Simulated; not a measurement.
# C2H7BFN: the cost of one run

Computed with an electronic-structure code through its Python package. Level of theory: B3LYP/def2-SVP.

## 1. The system

Bond lengths: C1–C2 1.462 Å, C2–B3 1.575 Å, B3–N4 1.602 Å, B3–F5 1.444 Å, C1–H6 1.173 Å, C1–H7 1.122 Å, C1–H8 1.083 Å, C2–H9 1.063 Å, C2–H10 1.123 Å, N4–H11 1.109 Å, N4–H12 1.024 Å. Angles (14 of 18 angles, heavy atoms first): C1–C2–B3 110.7°, C2–B3–N4 121.8°, C2–B3–F5 121.6°, N4–B3–F5 116.5°, C1–C2–H9 110.6°, C1–C2–H10 108.0°, B3–C2–H9 108.2°, B3–C2–H10 109.4°, C2–C1–H6 112.1°, C2–C1–H7 113.2°, C2–C1–H8 112.1°, B3–N4–H11 101.7°, B3–N4–H12 106.3°, H9–C2–H10 109.8°.

No structure file is read: the coordinates are typed or built in the script.

## 2. Script

Contents of bde_c2h7bfn.py:

```python
import dft as az


def energy_of(molecule, charge=0, unpaired=0):
    calc = (
        molecule.calculation()
        .basis(gaussian='def2-SVP')
        .functional('b3lyp')
    )
    if charge:
        calc = calc.charge(charge)
    if unpaired:
        calc = calc.spin('collinear', total=unpaired)
    report = calc.run().report
    if report['published_state_doubts']:
        print('  doubts:', report['published_state_doubts'])
    return report['free_energy_ev']

def without(molecule, index):
    rest = az.Crystal.molecule()
    for i, site in enumerate(molecule.cartesian_sites):
        if i != index:
            rest = rest.atom(site.symbol, site.position_ang)
    return rest


def main() -> None:
    c2h7bfn = (
        az.Crystal.molecule()
        .atom('C', (-1.5434, 0.1529, -0.1529))
        .atom('C', (-0.2808, -0.5316, -0.426))
        .atom('B', (0.9383, 0.4431, -0.2166))
        .atom('N', (2.0878, 0.1396, 0.8572))
        .atom('F', (1.121, 1.6147, -1.0406))
        .atom('H', (-1.71, 1.0703, -0.8644))
        .atom('H', (-1.6048, 0.5696, 0.8867))
        .atom('H', (-2.3999, -0.486, -0.3294))
        .atom('H', (-0.2558, -0.8844, -1.4288))
        .atom('H', (-0.1942, -1.3969, 0.2849))
        .atom('H', (1.5029, 0.0654, 1.7966))
        .atom('H', (2.4159, -0.812, 0.6671))
    )

    whole = energy_of(c2h7bfn, 0)
    hydrogen = energy_of(az.Crystal.molecule().atom('H', (0, 0, 0)), 0, 1)
    print(f'E(molecule) = {whole:.5f} eV, E(H) = {hydrogen:.5f} eV')
    for index in [7, 9, 11]:
        radical = energy_of(without(c2h7bfn, index), 0, 1)
        print(f'H{index}: homolysis {96.485332 * (radical + hydrogen - whole):.1f} kJ/mol')


if __name__ == '__main__':
    main()
```

## 3. What the engine is handed

The package turns the script's settings into the engine's input (first run):

```yaml
crystal:
  periodic: [false, false, false]
  atoms:
    - { symbol: C, position_ang: [-1.5434, 0.1529, -0.1529] }
    - { symbol: C, position_ang: [-0.2808, -0.5316, -0.426] }
    - { symbol: B, position_ang: [0.9383, 0.4431, -0.2166] }
    - { symbol: "N", position_ang: [2.0878, 0.1396, 0.8572] }
    - { symbol: F, position_ang: [1.121, 1.6147, -1.0406] }
    - { symbol: H, position_ang: [-1.71, 1.0703, -0.8644] }
    - { symbol: H, position_ang: [-1.6048, 0.5696, 0.8867] }
    - { symbol: H, position_ang: [-2.3999, -0.486, -0.3294] }
    - { symbol: H, position_ang: [-0.2558, -0.8844, -1.4288] }
    - { symbol: H, position_ang: [-0.1942, -1.3969, 0.2849] }
    - { symbol: H, position_ang: [1.5029, 0.0654, 1.7966] }
    - { symbol: H, position_ang: [2.4159, -0.812, 0.6671] }
basis:
  gaussian:
    orbitals: def2-SVP
hamiltonian:
  xc: b3lyp
```

## 4. The run

Launch:

```
$ python bde_c2h7bfn.py
```

**Question.** How long does this script take on 1 thread of Arm Neoverse V2, shared host, and how much memory does it need?

About 16 s, with a peak of 0.29 GiB.
